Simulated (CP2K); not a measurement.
**AM1 run of C2H5BO2 (SMILES C=COBO)**

Aim: the vertical ionisation energy of C2H5BO2 at AM1, from 2 runs. 

The calculation is run with CP2K 2026.2.

3 further runs of the same task are left out: 1 that didn't finish, 2 set aside as unsound or not needed.

### 1 The structure to begin with

C2H5BO2 has 10 atoms, charge 0, and is taken as a singlet. As SMILES, `C=COBO`. Geometry: relaxed at GFN2-xTB. This is one conformer, not always the lowest.

Bond lengths: C1–C2 1.322 Å, C2–O3 1.356 Å, O3–B4 1.361 Å, B4–O5 1.339 Å, C1–H6 1.074 Å, C1–H7 1.075 Å, C2–H8 1.085 Å, B4–H9 1.174 Å, O5–H10 0.959 Å. Some angles: C1–C2–O3 126.3°, C2–O3–B4 126.9°, O3–B4–O5 118.2°, C1–C2–H8 122.1°, O3–C2–H8 111.5°, C2–C1–H6 120.8°, C2–C1–H7 121.7°, O3–B4–H9 124.0°, O5–B4–H9 117.7°, B4–O5–H10 114.7°.

### 2 Energy and forces at AM1

run.inp reads:

```
&GLOBAL
  PROJECT run
  RUN_TYPE ENERGY_FORCE
  PRINT_LEVEL MEDIUM
&END GLOBAL

&FORCE_EVAL
  METHOD Quickstep
  &DFT
    &QS
      METHOD AM1
      EPS_DEFAULT 1.0E-10
      &SE
        &COULOMB
          CUTOFF [angstrom] 50
          RC_RANGE [angstrom] 0
        &END COULOMB
        &EXCHANGE
          CUTOFF [angstrom] 50
          RC_RANGE [angstrom] 0
        &END EXCHANGE
      &END SE
    &END QS
    &POISSON
      PERIODIC NONE
      POISSON_SOLVER ANALYTIC
    &END POISSON
    &SCF
      SCF_GUESS ATOMIC
      EPS_SCF 1.0E-07
      MAX_SCF 40
      &OT
        MINIMIZER DIIS
        PRECONDITIONER FULL_ALL
      &END OT
      &OUTER_SCF
        EPS_SCF 1.0E-07
        MAX_SCF 8
      &END OUTER_SCF
    &END SCF
    &PRINT
      &MOMENTS
        PERIODIC F
        REFERENCE COM
        MAX_MOMENT 1
      &END MOMENTS
      &MO_CUBES
        NLUMO 3
        NHOMO -1
        WRITE_CUBE F
      &END MO_CUBES
      &HIRSHFELD OFF
      &END HIRSHFELD
    &END PRINT
  &END DFT
  &SUBSYS
    &CELL
      ABC 11.4 11.6 12.4
      PERIODIC NONE
    &END CELL
    &COORD
      C      0.013210    -0.879710     1.523240
      C      0.830180    -0.597730     0.523530
      O      0.605090     0.298000    -0.469300
      B     -0.590360     0.591270    -1.049860
      O     -0.634610     1.592350    -1.938580
      H      0.296610    -1.584830     2.281600
      H     -0.952240    -0.414750     1.611750
      H      1.814310    -1.046870     0.438770
      H     -1.580720    -0.007690    -0.852060
      H      0.198530     2.049970    -2.069110
    &END COORD
    &TOPOLOGY
      &CENTER_COORDINATES
      &END CENTER_COORDINATES
    &END TOPOLOGY
  &END SUBSYS
  &PRINT
    &FORCES ON
    &END FORCES
  &END PRINT
&END FORCE_EVAL
```

Launch:

```bash
$ OMP_NUM_THREADS=1 cp2k.psmp -i run.inp -o run.out
```

Log:

```text
CP2K| version string:                                       CP2K version 2026.2
[...]
 GLOBAL| Method name                                                        CP2K
[...]
 GLOBAL| Run type                                                   ENERGY_FORCE
[...]
                             - Atoms:                                         10
[...]
                             - Spherical basis functions:                     25
[...]
 Number of electrons:                                                         28
[...]
     1 OT DIIS     0.15E+00    0.0     0.39649809       -31.7931430602 -3.18E+01
[...]
    12 OT DIIS     0.15E+00    0.0     0.00000008       -38.1124572906 -1.02E-11
  *** SCF run converged in    12 steps ***
  Core-core repulsion energy [eV]:                           1989.96454868221258
  Core Hamiltonian energy [eV]:                             -1674.94747558539802
  Two-electron integral energy [eV]:                        -2704.21955629529111
  Electronic energy [eV]:                                   -3027.05725373304358
  Total energy [eV]:                                        -1037.09270505083077
  Atomic reference energy [eV]:                              1031.69774571162702
  Heat of formation [kcal/mol]:                              -124.41072774989479
[...]
 SE_DIPOLE| Moment [Debye]         -0.84946141       0.55716746      -0.63278468
 SE_DIPOLE| Derivative [a.u.]       0.00000000       0.00000000       0.00000000
 *** WARNING in qs_scf_post_se.F:140 :: Printing of MO cube files not ***
 *** implemented for Semi-Empirical method.                           ***
 ENERGY| Total FORCE_EVAL ( QS ) energy [hartree]            -38.112457290589788
 FORCES| Atomic forces [hartree/bohr]
 FORCES|   Atom     x               y               z               |f|
 FORCES|      1 -8.40206976E-03  2.46381333E-03  3.21451238E-03   9.32728483E-03
 FORCES|      2 -2.67986293E-03 -1.23585916E-02  3.18918722E-03   1.30417547E-02
 FORCES|      3  2.59621013E-02  3.39143552E-02 -2.76060318E-02   5.08557488E-02
 FORCES|      4 -1.27652207E-02 -1.64017455E-03 -1.11463126E-03   1.29183371E-02
 FORCES|      5  2.42308812E-03 -3.99432872E-03  4.01128439E-03   6.15763107E-03
 FORCES|      6  2.94690181E-03 -1.02877535E-02  1.32958979E-02   1.70676010E-02
 FORCES|      7 -1.59892353E-02  4.71057551E-03  3.63882171E-03   1.70612482E-02
 FORCES|      8  1.49376765E-02 -2.44909433E-03 -6.76376606E-03   1.65795288E-02
 FORCES|      9 -1.07325872E-02 -4.77714583E-03  2.16101757E-03   1.19448545E-02
 FORCES|     10  4.29920821E-03 -5.58165550E-03  5.97370794E-03   9.23705884E-03
 FORCES| Sum    -3.67761377E-16  1.17961196E-16 -5.48172618E-16
 FORCES| Total atomic force                                       6.70564310E-16
[...]
```

It took 0.99 s on 1 thread of Arm Neoverse N1, shared host; peak memory 0.14 GiB.

### 3 The doublet cation

run.inp reads:

```
&FORCE_EVAL
 METHOD Quickstep
 &DFT
  CHARGE 1
  MULTIPLICITY 2
  UNRESTRICTED_KOHN_SHAM T
  &QS
   METHOD AM1
   EPS_DEFAULT 1.0E-10
   &SE
    &COULOMB
     CUTOFF [angstrom] 50
     RC_RANGE [angstrom] 0
    &END COULOMB
    &EXCHANGE
     CUTOFF [angstrom] 50
     RC_RANGE [angstrom] 0
    &END EXCHANGE
   &END SE
  &END QS
  &POISSON
   PERIODIC NONE
   POISSON_SOLVER ANALYTIC
  &END POISSON
  &SCF
   SCF_GUESS ATOMIC
   EPS_SCF 1.0E-07
   MAX_SCF 80
   ADDED_MOS 4
   &DIAGONALIZATION
    ALGORITHM STANDARD
   &END DIAGONALIZATION
   &MIXING
    METHOD DIRECT_P_MIXING
    ALPHA 0.4
   &END MIXING
  &END SCF
  &PRINT
   &MOMENTS
    PERIODIC F
    REFERENCE COM
    MAX_MOMENT 1
   &END MOMENTS
   &MO ON
    ENERGIES T
    OCCUPATION_NUMBERS T
    NDIGITS 6
    &EACH
     QS_SCF 0
    &END EACH
    ADD_LAST NUMERIC
   &END MO
   &HIRSHFELD OFF
   &END HIRSHFELD
  &END PRINT
 &END DFT
 &SUBSYS
  &CELL
   ABC [angstrom] 11.4 11.6 12.4
   PERIODIC NONE
  &END CELL
  &COORD
   C      0.013210    -0.879710     1.523240
   C      0.830180    -0.597730     0.523530
   O      0.605090     0.298000    -0.469300
   B     -0.590360     0.591270    -1.049860
   O     -0.634610     1.592350    -1.938580
   H      0.296610    -1.584830     2.281600
   H     -0.952240    -0.414750     1.611750
   H      1.814310    -1.046870     0.438770
   H     -1.580720    -0.007690    -0.852060
   H      0.198530     2.049970    -2.069110
  &END COORD
  &TOPOLOGY
   &CENTER_COORDINATES
   &END CENTER_COORDINATES
  &END TOPOLOGY
 &END SUBSYS
 &PRINT
  &FORCES ON
  &END FORCES
 &END PRINT
&END FORCE_EVAL

&GLOBAL
 PROJECT run
 RUN_TYPE ENERGY_FORCE
 PRINT_LEVEL MEDIUM
&END GLOBAL
```

Launch:

```bash
$ OMP_NUM_THREADS=1 cp2k.psmp -i run.inp -o run.out
```

Log:

```text
CP2K| version string:                                       CP2K version 2026.2
[...]
 GLOBAL| Method name                                                        CP2K
[...]
 GLOBAL| Run type                                                   ENERGY_FORCE
[...]
                             - Atoms:                                         10
[...]
                             - Spherical basis functions:                     25
[...]
 Number of electrons:                                                         14
[...]
     1 P_Mix/Diag. 0.40E+00    0.0     0.38848420       -29.7268980309 -2.97E+01
[...]
    26 DIIS/Diag.  0.31E-07    0.0     0.00000002       -37.7622269647 -6.39E-14
  *** SCF run converged in    26 steps ***
  Core-core repulsion energy [eV]:                           1989.96454868221258
  Core Hamiltonian energy [eV]:                             -1636.64166402395676
  Two-electron integral energy [eV]:                        -2761.77067574427247
  Electronic energy [eV]:                                   -3017.52700189609322
  Total energy [eV]:                                        -1027.56245321388042
  Atomic reference energy [eV]:                              1031.69774571162702
  Heat of formation [kcal/mol]:                                95.36211799870409
[...]
 SE_DIPOLE| Moment [Debye]         -1.73732970       3.29209777      -4.61442133
 SE_DIPOLE| Derivative [a.u.]       0.00000000       0.00000000       0.00000000
 ENERGY| Total FORCE_EVAL ( QS ) energy [hartree]            -37.762226964664372
 FORCES| Atomic forces [hartree/bohr]
 FORCES|   Atom     x               y               z               |f|
 FORCES|      1 -6.77244875E-02 -1.63340507E-02  6.84501500E-02   9.76669363E-02
 FORCES|      2  5.00071901E-02  6.10583958E-02 -1.21101430E-01   1.44548964E-01
 FORCES|      3  7.00054716E-02 -3.91525585E-02  4.50751312E-02   9.20079146E-02
 FORCES|      4 -6.25098867E-02  4.26666553E-02 -4.48417577E-02   8.79699531E-02
 FORCES|      5  7.21077647E-03 -2.75927281E-02  2.51355251E-02   3.80151097E-02
 FORCES|      6  4.65456083E-03 -1.74324653E-02  2.00355423E-02   2.69625433E-02
 FORCES|      7 -2.33050803E-02  9.01524602E-03  6.64799910E-03   2.58572489E-02
 FORCES|      8  2.59754629E-02 -4.34015887E-03 -4.78488327E-03   2.67667099E-02
 FORCES|      9 -9.76383881E-03 -8.71425510E-03  3.85098433E-03   1.36418793E-02
 FORCES|     10  5.44983142E-03  8.25919459E-04  1.53273900E-03   5.72119693E-03
 FORCES| Sum     4.09394740E-16 -7.85829735E-16 -7.35522754E-16
 FORCES| Total atomic force                                       1.15157551E-15
[...]
```

It took 0.48 s on 1 thread of Arm Neoverse N1, shared host; peak memory 0.13 GiB.

### 4 What came out

At AM1:

| quantity | value |
| --- | --- |
| singlet C2H5BO2: total energy | -38.11246 Eh |
| singlet C2H5BO2: dipole moment | 1.20 D |
| singlet C2H5BO2: heat of formation at this unrelaxed shape | -124.4 kcal/mol |
| singlet C2H5BO2: largest force on an atom | 2.615 eV/Å |
| doublet cation: total energy | -37.76223 Eh |
| doublet cation: HOMO energy (highest over α and β) | -17.51 eV |
| doublet cation: LUMO energy (lowest over α and β) | -9.10 eV |
| doublet cation: heat of formation at this unrelaxed shape | 95.4 kcal/mol |
| doublet cation: largest force on an atom | 7.433 eV/Å |
| vertical ionisation energy (to the doublet cation) | 9.530 eV |

In words: Removing an electron at fixed nuclei costs 9.53 eV (920 kJ/mol). The largest force (singlet C2H5BO2) is 2.62 eV/Å: the shape isn't a stationary point for this species at this level.
